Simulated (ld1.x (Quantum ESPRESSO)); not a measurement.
# Scandium: generating and testing a PAW potential, part 2 of 2

Do these settings give a usable potential? It is generated, then checked for transferability, scattering, ghosts and hardness.

ld1.x (Quantum ESPRESSO) 7.5; PBEsol, scalar-relativistic. Step numbers count through all parts.

## Step 3: Transferability test

The input, Sc.test.in:

```
 &input
   title='Sc', zed=21., rel=1, dft='PBESOL', iswitch=2,
   config='[Ar] 3d1 4s1.5 4p0.5'
 /
 &test
   file_pseudo='Sc.UPF', nconf=8,
   configts(1)='3s2 3p6 3d1 4s1.5 4p0.5',
   configts(2)='3s2 3p6 3d1 4s2 4p0',
   configts(3)='3s2 3p6 3d1 4s1 4p0',
   configts(4)='3s2 3p6 3d1 4s0 4p0',
   configts(5)='3s2 3p5 3d1 4s2 4p0',
   configts(6)='3s2 3p6 3d2 4s1 4p0',
   configts(7)='3s2 3p6 3d1 4s0 4p2',
   configts(8)='3s2 3p6 3d1.5 4s1.5 4p0'
 /
```

The run is started by

```console
$ ld1.x < Sc.test.in > Sc.test.out
```

Sc.test.out, the pseudopotential blocks, each with the warnings that came before it:

```text
     ---------------------- Testing the pseudopotential ----------------------

     Sc
     scalar relativistic calculation

     atomic number is 21.00   valence charge is 11.00
     dft =SLA  PW   PSX  PSC   lsd =0 sic =0 latt =0  beta=0.20 tr2=1.0E-14
     mesh =1173 r(mesh) = 100.03074 xmin = -7.00 dx = 0.01250

     n l     nl             e AE (Ry)        e PS (Ry)    De AE-PS (Ry)
     1 0     3S   1( 2.00)       -4.08175       -4.08168       -0.00006
     2 1     3P   1( 6.00)       -2.51395       -2.51389       -0.00006
     3 2     3D   1( 1.00)       -0.28104       -0.28100       -0.00003
     2 0     4S   1( 1.50)       -0.33417       -0.33416       -0.00001
     3 1     4P   1( 0.50)       -0.12896       -0.12897        0.00000

     eps = 6.9E-15  iter = 11

     Etot =   -1526.190481 Ry,    -763.095241 Ha,  -20764.879338 eV
     Etotps =  -154.666921 Ry,     -77.333461 Ha,   -2104.350665 eV

     Ekin =     111.484538 Ry,      55.742269 Ha,    1516.824416 eV
     Encl =    -262.948235 Ry,    -131.474117 Ha,   -3577.592990 eV
     Ehrt =      72.636253 Ry,      36.318127 Ha,     988.266572 eV
     Ecxc =     -75.839478 Ry,     -37.919739 Ha,   -1031.848662 eV
     (Ecc =      -0.748597 Ry,      -0.374298 Ha,     -10.185181 eV)

     ---------------------- End of pseudopotential test ----------------------

     ---------------------- Testing the pseudopotential ----------------------

     Sc
     scalar relativistic calculation

     atomic number is 21.00   valence charge is 11.00
     dft =SLA  PW   PSX  PSC   lsd =0 sic =0 latt =0  beta=0.20 tr2=1.0E-14
     mesh =1173 r(mesh) = 100.03074 xmin = -7.00 dx = 0.01250

     n l     nl             e AE (Ry)        e PS (Ry)    De AE-PS (Ry)
     1 0     3S   1( 2.00)       -4.03332       -4.03633        0.00301
     2 1     3P   1( 6.00)       -2.46576       -2.46827        0.00251
     3 2     3D   1( 1.00)       -0.23859       -0.24026        0.00167
     2 0     4S   1( 2.00)       -0.30781       -0.30771       -0.00010
     3 1     4P   1( 0.00)       -0.10661       -0.10915        0.00254

     eps = 4.4E-15  iter = 21

     Etot =   -1526.292070 Ry,    -763.146035 Ha,  -20766.261521 eV
     Etotps =  -154.768369 Ry,     -77.384184 Ha,   -2105.730932 eV
     dEtot_ae =      -0.101589 Ry
     dEtot_ps =      -0.101448 Ry,   Delta E=      -0.000141 Ry

     Ekin =     111.317353 Ry,      55.658676 Ha,    1514.549738 eV
     Encl =    -263.324607 Ry,    -131.662304 Ha,   -3582.713797 eV
     Ehrt =      73.104576 Ry,      36.552288 Ha,     994.638432 eV
     Ecxc =     -75.865691 Ry,     -37.932845 Ha,   -1032.205305 eV
     (Ecc =      -0.748597 Ry,      -0.374298 Ha,     -10.185181 eV)

     ---------------------- End of pseudopotential test ----------------------

     ---------------------- Testing the pseudopotential ----------------------

     Sc
     scalar relativistic calculation

     atomic number is 21.00   valence charge is 11.00
     dft =SLA  PW   PSX  PSC   lsd =0 sic =0 latt =0  beta=0.20 tr2=1.0E-14
     mesh =1173 r(mesh) = 100.03074 xmin = -7.00 dx = 0.01250

     n l     nl             e AE (Ry)        e PS (Ry)    De AE-PS (Ry)
     1 0     3S   1( 2.00)       -4.54851       -4.55233        0.00382
     2 1     3P   1( 6.00)       -2.98067       -2.98398        0.00330
     3 2     3D   1( 1.00)       -0.73345       -0.73584        0.00238
     2 0     4S   1( 1.00)       -0.71446       -0.71457        0.00011
     3 1     4P   1( 0.00)       -0.46304       -0.47053        0.00749  !

     eps = 9.6E-15  iter = 14

     Etot =   -1525.784699 Ry,    -762.892350 Ha,  -20759.358392 eV
     Etotps =  -154.260978 Ry,     -77.130489 Ha,   -2098.827525 eV
     dEtot_ae =       0.405782 Ry
     dEtot_ps =       0.405943 Ry,   Delta E=      -0.000161 Ry

     Ekin =     110.798133 Ry,      55.399067 Ha,    1507.485402 eV
     Encl =    -257.283273 Ry,    -128.641636 Ha,   -3500.517255 eV
     Ehrt =      67.779039 Ry,      33.889519 Ha,     922.180799 eV
     Ecxc =     -75.554877 Ry,     -37.777439 Ha,   -1027.976471 eV
     (Ecc =      -0.748597 Ry,      -0.374298 Ha,     -10.185181 eV)

     ---------------------- End of pseudopotential test ----------------------

     ---------------------- Testing the pseudopotential ----------------------

     Sc
     scalar relativistic calculation

     atomic number is 21.00   valence charge is 11.00
     dft =SLA  PW   PSX  PSC   lsd =0 sic =0 latt =0  beta=0.20 tr2=1.0E-14
     mesh =1173 r(mesh) = 100.03074 xmin = -7.00 dx = 0.01250

     n l     nl             e AE (Ry)        e PS (Ry)    De AE-PS (Ry)
     1 0     3S   1( 2.00)       -5.16039       -5.17115        0.01075  !
     2 1     3P   1( 6.00)       -3.59010       -3.59958        0.00948  !
     3 2     3D   1( 1.00)       -1.31185       -1.31930        0.00745  !
     2 0     4S   1( 0.00)       -1.14970       -1.15104        0.00134
     3 1     4P   1( 0.00)       -0.84764       -0.94046        0.09282  !

     eps = 9.7E-15  iter = 19

     Etot =   -1524.854871 Ry,    -762.427435 Ha,  -20746.707427 eV
     Etotps =  -153.330549 Ry,     -76.665275 Ha,   -2086.168403 eV
     dEtot_ae =       1.335611 Ry
     dEtot_ps =       1.336372 Ry,   Delta E=      -0.000761 Ry

     Ekin =     109.506062 Ry,      54.753031 Ha,    1489.905872 eV
     Encl =    -249.567018 Ry,    -124.783509 Ha,   -3395.532262 eV
     Ehrt =      61.952331 Ry,      30.976165 Ha,     842.904400 eV
     Ecxc =     -75.221924 Ry,     -37.610962 Ha,   -1023.446413 eV
     (Ecc =      -0.748597 Ry,      -0.374298 Ha,     -10.185181 eV)

     ---------------------- End of pseudopotential test ----------------------

     BEWARE! Errors in PS-KS equations
     Warning: n=1, l=0 expected 0 nodes, found 1
     Warning: n=2, l=0 expected 1 nodes, found 6
     Warning: n=2, l=1 expected 0 nodes, found 1
     ---------------------- Testing the pseudopotential ----------------------

     Sc
     scalar relativistic calculation

     atomic number is 21.00   valence charge is 11.00
     dft =SLA  PW   PSX  PSC   lsd =0 sic =0 latt =0  beta=0.20 tr2=1.0E-14
     mesh =1173 r(mesh) = 100.03074 xmin = -7.00 dx = 0.01250

     n l     nl             e AE (Ry)        e PS (Ry)    De AE-PS (Ry)
     1 0     3S   1( 2.00)       -5.06155       -6.66391        1.60236  !
     2 1     3P   1( 5.00)       -3.46728       -3.46728        0.00000
     3 2     3D   1( 1.00)       -1.12548       -1.17253        0.04705  !
     2 0     4S   1( 2.00)       -0.84854       -1.10959        0.26106  !
     3 1     4P   1( 0.00)       -0.55657       -0.55657        0.00000

     eps = 3.9E-22  iter =  6

     Etot =   -1523.344695 Ry,    -761.672348 Ha,  -20726.160446 eV
     Etotps =   -95.231774 Ry,     -47.615887 Ha,   -1295.694293 eV
     dEtot_ae =       2.845786 Ry
     dEtot_ps =      59.435147 Ry,   Delta E=     -56.589361 Ry

     Ekin =     -34.055923 Ry,     -17.027962 Ha,    -463.354441 eV
     Encl =       0.000000 Ry,       0.000000 Ha,       0.000000 eV
     Ehrt =       0.000000 Ry,       0.000000 Ha,       0.000000 eV
     Ecxc =     -61.175851 Ry,     -30.587925 Ha,    -832.339852 eV
     (Ecc =      -0.748597 Ry,      -0.374298 Ha,     -10.185181 eV)

     ---------------------- End of pseudopotential test ----------------------

     ---------------------- Testing the pseudopotential ----------------------

     Sc
     scalar relativistic calculation

     atomic number is 21.00   valence charge is 11.00
     dft =SLA  PW   PSX  PSC   lsd =0 sic =0 latt =0  beta=0.20 tr2=1.0E-14
     mesh =1173 r(mesh) = 100.03074 xmin = -7.00 dx = 0.01250

     n l     nl             e AE (Ry)        e PS (Ry)    De AE-PS (Ry)
     1 0     3S   1( 2.00)       -3.81999       -3.80736       -0.01263  !
     2 1     3P   1( 6.00)       -2.26388       -2.25305       -0.01083  !
     3 2     3D   1( 2.00)       -0.10036       -0.09776       -0.00261
     2 0     4S   1( 1.00)       -0.26159       -0.26479        0.00319
     3 1     4P   1( 0.00)       -0.08552       -0.10907        0.02356  !

     eps = 9.5E-15  iter = 15

     Etot =   -1526.169783 Ry,    -763.084891 Ha,  -20764.597721 eV
     Etotps =  -154.642273 Ry,     -77.321136 Ha,   -2104.015306 eV
     dEtot_ae =       0.020698 Ry
     dEtot_ps =       0.024648 Ry,   Delta E=      -0.003950 Ry

     Ekin =     112.722359 Ry,      56.361179 Ha,    1533.665822 eV
     Encl =    -266.403767 Ry,    -133.201884 Ha,   -3624.607901 eV
     Ehrt =      75.204098 Ry,      37.602049 Ha,    1023.203884 eV
     Ecxc =     -76.164963 Ry,     -38.082481 Ha,   -1036.277111 eV
     (Ecc =      -0.748597 Ry,      -0.374298 Ha,     -10.185181 eV)

     ---------------------- End of pseudopotential test ----------------------

     ---------------------- Testing the pseudopotential ----------------------

     Sc
     scalar relativistic calculation

     atomic number is 21.00   valence charge is 11.00
     dft =SLA  PW   PSX  PSC   lsd =0 sic =0 latt =0  beta=0.20 tr2=1.0E-14
     mesh =1173 r(mesh) = 100.03074 xmin = -7.00 dx = 0.01250

     n l     nl             e AE (Ry)        e PS (Ry)    De AE-PS (Ry)
     1 0     3S   1( 2.00)       -4.21697       -4.09371       -0.12326  !
     2 1     3P   1( 6.00)       -2.64810       -2.52897       -0.11913  !
     3 2     3D   1( 1.00)       -0.39785       -0.31494       -0.08290  !
     2 0     4S   1( 0.00)       -0.39975       -0.37472       -0.02503  !
     3 1     4P   1( 2.00)       -0.18356       -0.17757       -0.00599  !

     eps = 4.6E-15  iter = 27

     Etot =   -1525.874331 Ry,    -762.937165 Ha,  -20760.577889 eV
     Etotps =  -154.362655 Ry,     -77.181328 Ha,   -2100.210914 eV
     dEtot_ae =       0.316151 Ry
     dEtot_ps =       0.304266 Ry,   Delta E=       0.011885 Ry

     Ekin =     112.093230 Ry,      56.046615 Ha,    1525.106082 eV
     Encl =    -262.945464 Ry,    -131.472732 Ha,   -3577.555286 eV
     Ehrt =      72.410070 Ry,      36.205035 Ha,     985.189185 eV
     Ecxc =     -75.920490 Ry,     -37.960245 Ha,   -1032.950895 eV
     (Ecc =      -0.748597 Ry,      -0.374298 Ha,     -10.185181 eV)

     ---------------------- End of pseudopotential test ----------------------

     ---------------------- Testing the pseudopotential ----------------------

     Sc
     scalar relativistic calculation

     atomic number is 21.00   valence charge is 11.00
     dft =SLA  PW   PSX  PSC   lsd =0 sic =0 latt =0  beta=0.20 tr2=1.0E-14
     mesh =1173 r(mesh) = 100.03074 xmin = -7.00 dx = 0.01250

     n l     nl             e AE (Ry)        e PS (Ry)    De AE-PS (Ry)
     1 0     3S   1( 2.00)       -3.90693       -3.89743       -0.00950  !
     2 1     3P   1( 6.00)       -2.34605       -2.33775       -0.00830  !
     3 2     3D   1( 1.50)       -0.15376       -0.15012       -0.00364
     2 0     4S   1( 1.50)       -0.27975       -0.28067        0.00092
     3 1     4P   1( 0.00)       -0.09280       -0.12064        0.02784  !

     eps = 9.9E-15  iter = 16

     Etot =   -1526.242340 Ry,    -763.121170 Ha,  -20765.584910 eV
     Etotps =  -154.717577 Ry,     -77.358789 Ha,   -2105.039875 eV
     dEtot_ae =      -0.051859 Ry
     dEtot_ps =      -0.050656 Ry,   Delta E=      -0.001203 Ry

     Ekin =     112.195180 Ry,      56.097590 Ha,    1526.493190 eV
     Encl =    -265.238465 Ry,    -132.619233 Ha,   -3608.753164 eV
     Ehrt =      74.372646 Ry,      37.186323 Ha,    1011.891392 eV
     Ecxc =     -76.046937 Ry,     -38.023469 Ha,   -1034.671292 eV
     (Ecc =      -0.748597 Ry,      -0.374298 Ha,     -10.185181 eV)

     ---------------------- End of pseudopotential test ----------------------
```

1 test gave no usable energy difference (3s2 3p5 3d1 4s2 4p0).

Excitation and ionisation energies from 3s2 3p6 3d1 4s1.5 4p0.5, with the error of the potential.

| valence configuration | charge | ΔE all-electron (eV) | error AE − PS (meV) |
| --- | --- | --- | --- |
| 3s2 3p6 3d1 4s2 4p0 | 0 | -1.382 | -1.9 |
| 3s2 3p6 3d1 4s1 4p0 | +1 | 5.521 | -2.2 |
| 3s2 3p6 3d1 4s0 4p0 | +2 | 18.172 | -10 |
| 3s2 3p6 3d2 4s1 4p0 | 0 | 0.282 | -54 |
| 3s2 3p6 3d1 4s0 4p2 | 0 | 4.301 | +162 |
| 3s2 3p6 3d1.5 4s1.5 4p0 | 0 | -0.706 | -16 |

## Step 4: Logarithmic derivatives

Taken from the files of the generation run. The phase is arctan(r·u′/u) with u = r·R, unwrapped, with energies in Ry. A pole is an energy at which the radial function vanishes at the test radius. The pseudo phase is shifted by a multiple of π to meet the all-electron one at the reference energy. Levels narrower than the energy grid can be missing from the poles. Left out: s, p, where the overlap operator is not positive , so their phases aren't trusted. The last column is the largest difference on the grid between −1 and +1 Ry.

| channel | radius (bohr) | reference (Ry) | poles AE | poles PS | window around the reference with phases within 0.05 rad (Ry) | largest difference near zero (rad) |
| --- | --- | --- | --- | --- | --- | --- |
| d | 2.72 | -0.28 | 0.03, 4.41 | 0.03, 4.41 | the whole range | 0.000 |

Phases (rad) along the scan:

| E (Ry) | d AE | d PS |
| --- | --- | --- |
| -6.00 | 1.420 | 1.420 |
| -5.48 | 1.413 | 1.413 |
| -4.96 | 1.405 | 1.405 |
| -4.44 | 1.395 | 1.395 |
| -3.92 | 1.384 | 1.384 |
| -3.40 | 1.370 | 1.370 |
| -2.88 | 1.352 | 1.352 |
| -2.36 | 1.327 | 1.327 |
| -1.84 | 1.290 | 1.290 |
| -1.32 | 1.226 | 1.226 |
| -0.80 | 1.050 | 1.050 |
| -0.28 | -0.888 | -0.888 |
| 0.24 | -1.698 | -1.698 |
| 0.76 | -1.890 | -1.890 |
| 1.28 | -2.160 | -2.160 |
| 1.80 | -2.981 | -2.980 |
| 2.32 | -4.094 | -4.093 |
| 2.84 | -4.443 | -4.443 |
| 3.36 | -4.580 | -4.580 |
| 3.88 | -4.657 | -4.657 |
| 4.40 | -4.712 | -4.711 |
| 4.92 | -4.758 | -4.757 |

## Step 5: Plane-wave convergence, by spherical Bessel functions

This step uses the generator's waves and projectors in a separate script. Basis: spherical Bessel functions vanishing at 20 bohr, q² up to the cutoff; potential fixed at the reference.

No cutoffs are read. The overlap operator is not positive in s, p (lowest eigenvalue -19.887), so the test is not defined there. The ghost test is not conclusive.

## Step 6: What came out

This closing draws on all 2 parts.

| quantity | value |
| --- | --- |
| cutoffs | not determined |
| bound ghosts | not determined |
| largest test error (AE − PS) | +162 meV, for 3s2 3p6 3d1 4s0 4p2 (1 test unsolved) |
| largest phase difference near zero energy, channels read | 0.000 rad |
| lowest eigenvalue of the overlap (Bessel basis) | -19.887 (s) |
| density cutoff estimated by the generator | 200 Ry |

The overlap operator is not positive definite in s, p, so a plane-wave run would break down once the basis is large enough. By total energies transferability is poor: the largest error is 162 meV on 4.3 eV, for 3s2 3p6 3d1 4s0 4p2. Of the tests 1 gave no usable energy difference, which is a warning in itself. No cutoffs are read. Ghosts could not be judged. Near zero energy the phases of the channels with partial waves that could be evaluated agree within 0.001 rad.

Cost: the run behind this took 2.3 s of wall time on one thread of Arm Neoverse V1. The machine was shared with other jobs.
